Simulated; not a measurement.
# RbSi4Au3: what a guessed cell relaxes into, part 2 of 2

Aim: relax a trial structure of RbSi4Au3 and see where it ends.

DFT PBE, scalar-relativistic, plane waves, PAW.

### 4 Final relaxation

The end of the coarse run is made exact in the group found at a tolerance of 0.06 Å and reduced to its primitive cell.

input.yaml reads:

```yaml
crystal:
  lattice:
    - [-3.389801207, 3.389801207, 3.389801207]
    - [3.389801207, -3.389801207, 3.389801207]
    - [3.389801207, 3.389801207, -3.389801207]
  atoms:
    - { symbol: Rb, position: [0.0, 0.0, 0.0] }
    - { symbol: Si, position: [0.5, 0.5, 0.5] }
    - { symbol: Si, position: [0.0, 0.0, 0.5] }
    - { symbol: Si, position: [0.0, 0.5, 0.0] }
    - { symbol: Si, position: [0.5, 0.0, 0.0] }
    - { symbol: Au, position: [0.0, 0.5, 0.5] }
    - { symbol: Au, position: [0.5, 0.0, 0.5] }
    - { symbol: Au, position: [0.5, 0.5, 0.0] }
basis:
  ecutwfc: 420
kpoints:
  mp_grid: { grid: [8, 8, 8] }
hamiltonian:
  xc: pbe
scf:
  occupations: { method: gaussian, width: 0.1 }
output:
  forces: true
  stress: true
  eigenvalues: true
relax:
  adjacent_minimum: "off"
  f_tol: 0.01
  max_steps: 80
  cell: { stress_tol: 0.05 }
```

Command:

```bash
$ dft run input.yaml --threads 1 --pin off --max-ram 2048MiB --backend cpu --events-out ev --progress --plain --runs-dir out
```

What it wrote:

```text
Warning: RAYON_NUM_THREADS=1 ignored (pool sized by the plan → 1); use --threads N
Engine: dft, x86_64-unknown-linux-gnu
Pseudopotentials: kind: paw
Pseudopotential: Rb, paw, valence charge 9, recommended cutoff 420 eV (normal), Rb.paw
Pseudopotential: Si, paw, valence charge 4, recommended cutoff 420 eV (normal), Si.paw
Pseudopotential: Au, paw, valence charge 19, recommended cutoff 420 eV (normal), Au.paw
Functional definition: PBE
  parameter kappa = 0.804
  parameter beta = 0.06672455060314922
  exchange = pbe_x(kappa = kappa, mu = beta*pi^2/3)
  correlation = pbe_c(beta = beta)
Crystal: 8 atoms, lattice volume = 155.805 Å³
Basis set: ecut = 420 eV, 3055 PW (Γ), exchange–correlation on 80×80×80 points (8 copies of the dense FFT grid, shifted against one another)
Bands: 50, of which v1, the nominal top of the filled ones, is band 41 counted from 1 (40 counted from 0)
Symmetry: 48 space group operations
Space group: Im-3m (ITA 229), of the structure as read, at distance tolerance 5.4e-5 Å
k-points: 29 of 512
Non-local potential: Rb, projectors of the file, l = 0: 3, l = 1: 2, l = 2: 2
Non-local potential: Si, projectors of the file, l = 0: 2, l = 1: 2, l = 2: 2
Non-local potential: Au, projectors of the file, l = 0: 3, l = 1: 2, l = 2: 2, l = 3: 1
PAW form: soft (Blöchl's): semilocal exchange-correlation on the pseudo side does not see the compensation charge
PAW one-centre angular grid: Rb, 110 points (default); XC on 64 Gauss nodes
PAW one-centre angular grid: Si, 110 points (default); XC on 64 Gauss nodes
PAW one-centre angular grid: Au, 590 points (default); XC on 64 Gauss nodes
Initial density: superposition of atomic densities (neutral atoms: chi_scale 0, normalization atom), corrected by the library's trained network
Initial wavefunctions: pseudopotential atomic-orbital guess
Functional: x = pbe(κ = 0.804, μ = 0.2195149727645171), c = pbe(β = 0.06672455060314922)
SCF iter   1: F=—  HF=-45253.013929 eV  |F-HF|=—  |Δ(HF+E_count)|=         —  Δρ=3.43e-3  dr2=3.57e-2  ethr=1.77e-3  ⟨swp⟩=7.9  Hψ=5805  notcnv=0
preconditioner: auto → Kerker (q_TF=auto, 2.451 Å⁻¹)  [metal: Δε(μ)=0.014 eV  Ē_g=7.292 eV  σ=0.100 eV  W_gap=0.08  n_scr=42 (ndim 8)  ℏωp=22.3 eV  f_vac=0.000  D(μ)=3.32/eV (n_scr^D=18)]
SCF iter   2: F=—  HF=-45253.011312 eV  |F-HF|=—  |Δ(HF+E_count)|=   2.62e-3  Δρ=2.02e-3  dr2=1.45e-2  ethr=4.35e-5  ⟨swp⟩=1.6  Hψ=1816  notcnv=0
SCF iter   3: F=—  HF=-45253.007591 eV  |F-HF|=—  |Δ(HF+E_count)|=   3.72e-3  Δρ=5.53e-4  dr2=1.09e-3  ethr=1.77e-5  ⟨swp⟩=2.0  Hψ=2098  notcnv=0
SCF iter   4: F=—  HF=-45253.007372 eV  |F-HF|=—  |Δ(HF+E_count)|=   2.19e-4  Δρ=2.72e-4  dr2=1.62e-4  ethr=1.33e-6  ⟨swp⟩=2.1  Hψ=1899  notcnv=0
SCF iter   5: F=—  HF=-45253.007346 eV  |F-HF|=—  |Δ(HF+E_count)|=   2.59e-5  Δρ=8.65e-5  dr2=1.72e-5  ethr=1.98e-7  ⟨swp⟩=2.0  Hψ=2118  notcnv=0
SCF iter   6: F=—  HF=-45253.007321 eV  |F-HF|=—  |Δ(HF+E_count)|=   2.51e-5  Δρ=2.03e-5  dr2=6.95e-7  ethr=2.10e-8  ⟨swp⟩=2.0  Hψ=2071  notcnv=0
SCF iter   7: F=-45253.007321 eV  HF=-45253.007321 eV  |F-HF|=1.65e-8  |Δ(HF+E_count)|=   8.31e-9  Δρ=4.39e-6  dr2=3.17e-8  ethr=1.22e-10  ⟨swp⟩=9.8  Hψ=6487  notcnv=0
SCF 1 converged in 7 iterations: F = -45253.007321 eV  dr2 = 3.17e-8
relax step   1: F+E_penalty+E_count = -45253.00732085 eV  Δ(F+E_penalty+E_count) = +0.000e0 eV  max|allowed force component| = 2.453e-28 eV/Å  Δτ_max = 0.0000 Å  P = +0.152 GPa  Ω = 155.805 Å³  (7 SCF iters, dr2 threshold 1.00e-7 eV, accepted)
Crystal: 8 atoms, lattice volume = 156.396 Å³
Initial density: handed on by an earlier stage of this run
Initial wavefunctions: those handed on with the density
iter 1 solved again at ethr=1.01e-6 eV; its pass at ethr=3.10e-3 eV (dr2=8.29e-4 eV) is discarded
SCF iter   1: F=—  HF=-45253.007623 eV  |F-HF|=—  |Δ(HF+E_count)|=         —  Δρ=5.62e-4  dr2=1.22e-3  ethr=1.01e-6  ⟨swp⟩=2.2  Hψ=6193  notcnv=0
preconditioner: auto → Kerker (q_TF=auto, 2.450 Å⁻¹)  [metal: Δε(μ)=0.026 eV  Ē_g=7.288 eV  σ=0.100 eV  W_gap=0.14  n_scr=42 (ndim 8)  ℏωp=22.2 eV  f_vac=0.000  D(μ)=3.51/eV (n_scr^D=18)]
SCF iter   2: F=—  HF=-45253.007385 eV  |F-HF|=—  |Δ(HF+E_count)|=   2.39e-4  Δρ=2.00e-4  dr2=1.61e-4  ethr=1.01e-6  ⟨swp⟩=2.0  Hψ=1922  notcnv=0
SCF iter   3: F=—  HF=-45253.007354 eV  |F-HF|=—  |Δ(HF+E_count)|=   3.06e-5  Δρ=8.84e-5  dr2=3.26e-5  ethr=1.96e-7  ⟨swp⟩=1.2  Hψ=1501  notcnv=0
SCF iter   4: F=—  HF=-45253.007306 eV  |F-HF|=—  |Δ(HF+E_count)|=   4.75e-5  Δρ=2.76e-5  dr2=2.15e-6  ethr=3.97e-8  ⟨swp⟩=2.0  Hψ=2127  notcnv=0
SCF iter   5: F=—  HF=-45253.007306 eV  |F-HF|=—  |Δ(HF+E_count)|=   5.03e-7  Δρ=1.32e-5  dr2=2.96e-7  ethr=2.62e-9  ⟨swp⟩=2.0  Hψ=2174  notcnv=0
SCF iter   6: F=-45253.007306 eV  HF=-45253.007306 eV  |F-HF|=3.41e-9  |Δ(HF+E_count)|=   5.33e-8  Δρ=1.64e-6  dr2=6.60e-9  ethr=7.07e-11  ⟨swp⟩=5.3  Hψ=5190  notcnv=0
SCF 2 converged in 6 iterations: F = -45253.007306 eV  dr2 = 6.60e-9
relax step   2: F+E_penalty+E_count = -45253.00730588 eV  Δ(F+E_penalty+E_count) = +1.497e-5 eV  max|allowed force component| = 5.973e-29 eV/Å  Δτ_max = 0.0000 Å  P = -0.100 GPa  Ω = 156.396 Å³  energy of the carried Pulay correction = -1.094e-4 eV  (6 SCF iters, dr2 threshold 5.80e-8 eV, accepted)
Crystal: 8 atoms, lattice volume = 156.161 Å³
iter 1 solved again at ethr=1.62e-7 eV; its pass at ethr=3.10e-3 eV (dr2=1.33e-4 eV) is discarded
SCF iter   1: F=—  HF=-45253.007491 eV  |F-HF|=—  |Δ(HF+E_count)|=         —  Δρ=2.24e-4  dr2=1.93e-4  ethr=1.62e-7  ⟨swp⟩=2.2  Hψ=6179  notcnv=0
preconditioner: auto → Kerker (q_TF=auto, 2.451 Å⁻¹)  [metal: Δε(μ)=0.027 eV  Ē_g=7.287 eV  σ=0.100 eV  W_gap=0.15  n_scr=42 (ndim 8)  ℏωp=22.2 eV  f_vac=0.000  D(μ)=3.57/eV (n_scr^D=18)]
SCF iter   2: F=—  HF=-45253.007462 eV  |F-HF|=—  |Δ(HF+E_count)|=   2.91e-5  Δρ=7.97e-5  dr2=2.52e-5  ethr=1.62e-7  ⟨swp⟩=2.0  Hψ=1918  notcnv=0
SCF iter   3: F=—  HF=-45253.007423 eV  |F-HF|=—  |Δ(HF+E_count)|=   3.91e-5  Δρ=3.51e-5  dr2=5.11e-6  ethr=3.07e-8  ⟨swp⟩=1.2  Hψ=1501  notcnv=0
SCF iter   4: F=—  HF=-45253.007423 eV  |F-HF|=—  |Δ(HF+E_count)|=   3.84e-7  Δρ=1.10e-5  dr2=3.35e-7  ethr=6.23e-9  ⟨swp⟩=2.0  Hψ=2131  notcnv=0
SCF iter   5: F=—  HF=-45253.007423 eV  |F-HF|=—  |Δ(HF+E_count)|=   7.86e-8  Δρ=5.23e-6  dr2=4.67e-8  ethr=4.08e-10  ⟨swp⟩=2.0  Hψ=2174  notcnv=0
SCF iter   6: F=-45253.007423 eV  HF=-45253.007423 eV  |F-HF|=5.09e-10  |Δ(HF+E_count)|=   8.51e-9  Δρ=6.42e-7  dr2=9.81e-10  ethr=3.06e-11  ⟨swp⟩=4.1  Hψ=4655  notcnv=0
SCF 3 converged in 6 iterations: F = -45253.007423 eV  dr2 = 9.81e-10
relax step   3: F+E_penalty+E_count = -45253.00742321 eV  Δ(F+E_penalty+E_count) = -1.173e-4 eV  max|allowed force component| = 5.272e-29 eV/Å  Δτ_max = 0.0000 Å  P = -0.000 GPa  Ω = 156.161 Å³  energy of the carried Pulay correction = -6.591e-5 eV  (6 SCF iters, dr2 threshold 2.51e-8 eV, accepted)
Initial wavefunctions: pseudopotential atomic-orbital guess (no wavefunctions were taken with the density)
iter 1 solved again at ethr=4.78e-7 eV; its pass at ethr=3.10e-3 eV (dr2=3.92e-4 eV) is discarded
SCF iter   1: F=—  HF=-45253.007474 eV  |F-HF|=—  |Δ(HF+E_count)|=         —  Δρ=8.24e-5  dr2=2.25e-7  ethr=4.78e-7  ⟨swp⟩=3.0  Hψ=9125  notcnv=0
eigensolver tolerance schedule: the retry pair's looser diagonalisation over-reported the residual by 1735.71 of it (diagonalisation noise at 0.37 of the residual, at the tolerance the schedule requests for it); recorded, not acted on — ethr = c·dr2/N_el stays at c = 1.0e-1
preconditioner: auto → Kerker (q_TF=auto, 2.451 Å⁻¹)  [metal: Δε(μ)=0.026 eV  Ē_g=7.290 eV  σ=0.100 eV  W_gap=0.15  n_scr=42 (ndim 8)  ℏωp=22.2 eV  f_vac=0.000  D(μ)=3.55/eV (n_scr^D=18)]
SCF iter   2: F=—  HF=-45253.007470 eV  |F-HF|=—  |Δ(HF+E_count)|=   3.32e-6  Δρ=4.18e-5  dr2=6.25e-8  ethr=2.75e-10  ⟨swp⟩=3.0  Hψ=3170  notcnv=0
SCF iter   3: F=—  HF=-45253.007483 eV  |F-HF|=—  |Δ(HF+E_count)|=   1.30e-5  Δρ=3.84e-6  dr2=1.01e-8  ethr=7.63e-11  ⟨swp⟩=2.4  Hψ=2221  notcnv=0
SCF iter   4: F=—  HF=-45253.007483 eV  |F-HF|=—  |Δ(HF+E_count)|=   6.93e-8  Δρ=5.59e-7  dr2=5.27e-10  ethr=1.24e-11  ⟨swp⟩=2.5  Hψ=2471  notcnv=0
SCF iter   5: F=-45253.007483 eV  HF=-45253.007483 eV  |F-HF|=2.18e-11  |Δ(HF+E_count)|=  5.09e-11  Δρ=1.60e-7  dr2=2.88e-11  ethr=1.00e-12  ⟨swp⟩=6.4  Hψ=5382  notcnv=0
SCF 4 converged in 5 iterations: F = -45253.007483 eV  dr2 = 2.88e-11
relax step   4: F+E_penalty+E_count = -45253.00748337 eV  Δ(F+E_penalty+E_count) = -6.016e-5 eV  max|allowed force component| = 5.380e-29 eV/Å  Δτ_max = 0.0000 Å  P = -0.000 GPa  Ω = 156.161 Å³  stress off target by 3.46e-4 GPa  SCF on the basis re-selected at this cell (its energy is not comparable with the rows above)  (5 SCF iters)
basis re-selected at this cell: Δ(F+E_penalty+E_count) = -6.016e-5 eV, ΔP = +0.000 GPa vs the last step (what re-selecting the basis moved, of the pressure what is left beyond the Pulay correction that the steps carried, after the strain that the cell walked since its last selection, with what the two solves' SCF thresholds leave and, on support functions, any second-order correction that the steps lacked; it is no measure of the basis error at this ecutwfc). This SCF's stress stands 3.46e-4 GPa from its target on what of the cell is left free (relax.cell.stress_tol is 5.00e-2 GPa) and its largest allowed force component is 5.38e-29 eV/Å (relax.f_tol is 1.00e-2 eV/Å): within both
SCF converged after 5 iterations
Free energy (F): -45253.007483 eV
Harris-Foulkes:  -45253.007483 eV  (|F-HF|=2.18e-11)
Internal energy: -45252.989742 eV  (E = F + TS)
E sigma→0 (E₀):  -45252.998613 eV
Entropy (-TS):   -0.017742 eV (-2.218 meV/atom)
Fermi energy:    11.765302 eV
--- Per-component energies (eV) ---
  E_band       = -1025.609047
  E_kinetic    = 2157.207029
  E_local      = -8618.318582  (includes V_loc(G=0)·N_el)
  E_nonlocal   = 496.540178
  E_hartree    = 3606.084259
  E_xc         = -1033.734327
  E_vxc        = -1146.977946  (∫ρ·V_xc dr)
  E_paw        = -33783.407487  (= ΣΔE_a)
  E_vpaw       = -1126.233026  (= ΣTr[D̂ρ^β])
  E_aug_tail   = 0.004252  (compensation charges beyond the density's cutoff)
  E_ewald      = -8077.365063
  E_smearing   = -0.017742  (= −TS)
  E_closure    = 0.000000  (closes the sum)
  Σ components = -45253.007483   (vs F -45253.007483, Δ=0.00e0)
--- Forces (eV/Å), atoms counted from 1 ---
  atom   1  Rb    -0.00000000     0.00000000     0.00000000
  atom   2  Si     0.00000000     0.00000000     0.00000000
  atom   3  Si    -0.00000000     0.00000000    -0.00000000
  atom   4  Si     0.00000000    -0.00000000     0.00000000
  atom   5  Si     0.00000000    -0.00000000    -0.00000000
  atom   6  Au    -0.00000000    -0.00000000    -0.00000000
  atom   7  Au     0.00000000    -0.00000000     0.00000000
  atom   8  Au     0.00000000    -0.00000000     0.00000000
  max |Σ_I F_I| component: 1.22e-28 eV/Å
--- Stress (GPa, compression-positive) ---
       -0.000346      -0.000000      -0.000000
        0.000000      -0.000346      -0.000000
        0.000000       0.000000      -0.000346
  P = ⅓ Tr σ = -0.0003 GPa (-0.003 kbar)
--- Band table (eV; the first three rows and the last of 29) ---
  k-point 0: bands = ["-93.8113", "-93.8109", "-93.8109", "-45.2736", "-45.2736", "-45.2736", "-45.2191", "-45.2191", "-45.2191", "-45.2047", "-45.2047", "-45.2047", "-14.7095", "0.5554", "0.5554", "0.5554", "1.4594", "4.1156", "4.1156", "4.1156", "6.8236", "6.8236", "7.3122", "7.5951", "7.5951", "7.6448", "7.6448", "7.6448", "7.9997", "7.9997", "7.9997", "8.4842", "8.4842", "8.4842", "8.8198", "9.5194", "9.5194", "9.5194", "10.1547", "10.1547", "10.1547", "10.5487", "10.5487", "13.2910", "13.7297", "13.7297", "13.7297", "15.3217", "15.6077", "15.6077"]
  k-point 1: bands = ["-93.8113", "-93.8109", "-93.8109", "-45.2736", "-45.2736", "-45.2736", "-45.2191", "-45.2185", "-45.2185", "-45.2052", "-45.2052", "-45.2047", "-14.7090", "0.4334", "0.5301", "0.5470", "1.6746", "4.1497", "4.1560", "4.2085", "6.7787", "6.8328", "7.3062", "7.4755", "7.4940", "7.5008", "7.5867", "7.6384", "7.8360", "7.9221", "7.9465", "8.1715", "8.2841", "8.4426", "9.0694", "9.3603", "9.5229", "9.8746", "10.1437", "10.1514", "10.4481", "10.8713", "11.1716", "12.7188", "13.5163", "13.7294", "14.3434", "14.9787", "15.4429", "15.6111"]
  k-point 2: bands = ["-93.8112", "-93.8110", "-93.8109", "-45.2736", "-45.2736", "-45.2736", "-45.2191", "-45.2170", "-45.2170", "-45.2068", "-45.2068", "-45.2047", "-14.7079", "0.2395", "0.4720", "0.5269", "2.1408", "4.1829", "4.2393", "4.4466", "6.5662", "6.8022", "7.1079", "7.2359", "7.2713", "7.2808", "7.4016", "7.7200", "7.7280", "7.8537", "7.8855", "7.8968", "8.0301", "8.3909", "9.1823", "9.2472", "9.3169", "10.1575", "10.1982", "10.5835", "10.9808", "11.6438", "11.7980", "12.6928", "13.1674", "13.4897", "14.6231", "15.0250", "15.2974", "15.6243"]
  k-point 28: bands = ["-93.8112", "-93.8112", "-93.8108", "-45.2736", "-45.2736", "-45.2736", "-45.2191", "-45.2191", "-45.2191", "-45.2047", "-45.2047", "-45.2047", "-14.7051", "0.2485", "0.2485", "0.2485", "4.7098", "4.7098", "4.7098", "4.9474", "4.9474", "6.2075", "6.2075", "6.2075", "6.4227", "7.0584", "7.0944", "7.3495", "7.3495", "7.3495", "7.5512", "7.5512", "7.9251", "7.9251", "7.9251", "8.9963", "8.9963", "9.8094", "12.1570", "12.1570", "12.1570", "14.5298", "14.5298", "14.5298", "15.3457", "15.3457", "15.3457", "15.6204", "16.2409", "16.2409"]
--- Relaxed structure (3 steps of the walk, 3 accepted, 1 SCFs on fresh bases) ---
  F+E_penalty+E_count = -45253.00748337 eV   max|allowed force component| = 5.380e-29 eV/Å   (the final SCF, on the basis selected at the relaxed cell)
  cell:  # Å, volume = 156.1612 Å³
    - [-3.3923790978728783, 3.3923790978728783, 3.3923790978728783]
    - [3.3923790978728783, -3.3923790978728783, 3.3923790978728783]
    - [3.3923790978728783, 3.3923790978728783, -3.3923790978728783]
  atoms:
    - { symbol: Rb, position: [2.2193525182364854e-36, 5.000941007844971e-35, 3.3290287773984155e-35] }
    - { symbol: Si, position: [0.5, 0.5, 0.5] }
    - { symbol: Si, position: [0.0, 0.0, 0.5] }
    - { symbol: Si, position: [0.0, 0.5, 0.0] }
    - { symbol: Si, position: [0.5, 0.0, 0.0] }
    - { symbol: Au, position: [1.5464732170232258e-35, 0.5, 0.5] }
    - { symbol: Au, position: [0.5, -5.992191791827196e-35, 0.5] }
    - { symbol: Au, position: [0.5, 0.5, -3.058462539245496e-35] }
```

It took 37 s on 1 thread of Intel Xeon Platinum 8488C (Sapphire Rapids), shared host; peak memory 0.65 GiB.

Step by step:

| step | E - E(step 1) (eV/cell) | largest force component (eV/Å) | pressure (GPa) | volume (Å³) |
| --- | --- | --- | --- | --- |
| 1 | 0.0000 | 0.0000 | 0.15 | 155.81 |
| 2 | 0.0000 | 0.0000 | -0.10 | 156.40 |
| 3 | -0.0001 | 0.0000 | 0.00 | 156.16 |
| 4 | -0.0002 | 0.0000 | 0.00 | 156.16 |

Step 1 is the start. Step 4 repeats the geometry before it on a plane-wave basis chosen anew for that cell, so its energy need not be comparable with the rows above.

Lengths and angles in the start's conventional setting:

|  | before | after | change |
| --- | --- | --- | --- |
| a (Å) | 6.780 | 6.785 | +0.1 % |
| b (Å) | 6.780 | 6.785 | +0.1 % |
| c (Å) | 6.780 | 6.785 | +0.1 % |
| volume (Å³/atom) | 19.48 | 19.52 | +0.2 % |
| shortest distance (Å) | 2.936 | 2.938 | +0.1 % |
| space group (0.01 Å) | Im-3m | Im-3m | same |

Forces and stress were held to the start's 48 operations: a distortion of lower symmetry was not tested.

### 5 What came out

The summary covers parts 1 to 2. Changes of volume or cell count from the first structure of part 1.

```
                              quantity                                                                      value
symmetry at the end (tolerance 0.05 Å)                                                space group Im-3m (No. 229)
                     conventional cell  a = 6.785 Å, b = 6.785 Å, c = 6.785 Å, α = 90.00°, β = 90.00°, γ = 90.00°
                                volume                                                              19.52 Å³/atom
              energy over the elements                                                              +0.70 eV/atom
                       gap on the mesh                                                               none (metal)
```

**Reading.** The space group Im-3m (No. 229) is kept, and the volume per atom shrinks by 1.8 % from the first guess. With a positive formation energy it can't be a ground state. No finished test with a distortion of lower symmetry is shown, so the end may be a saddle point. Spin-orbit coupling is left out for Au.
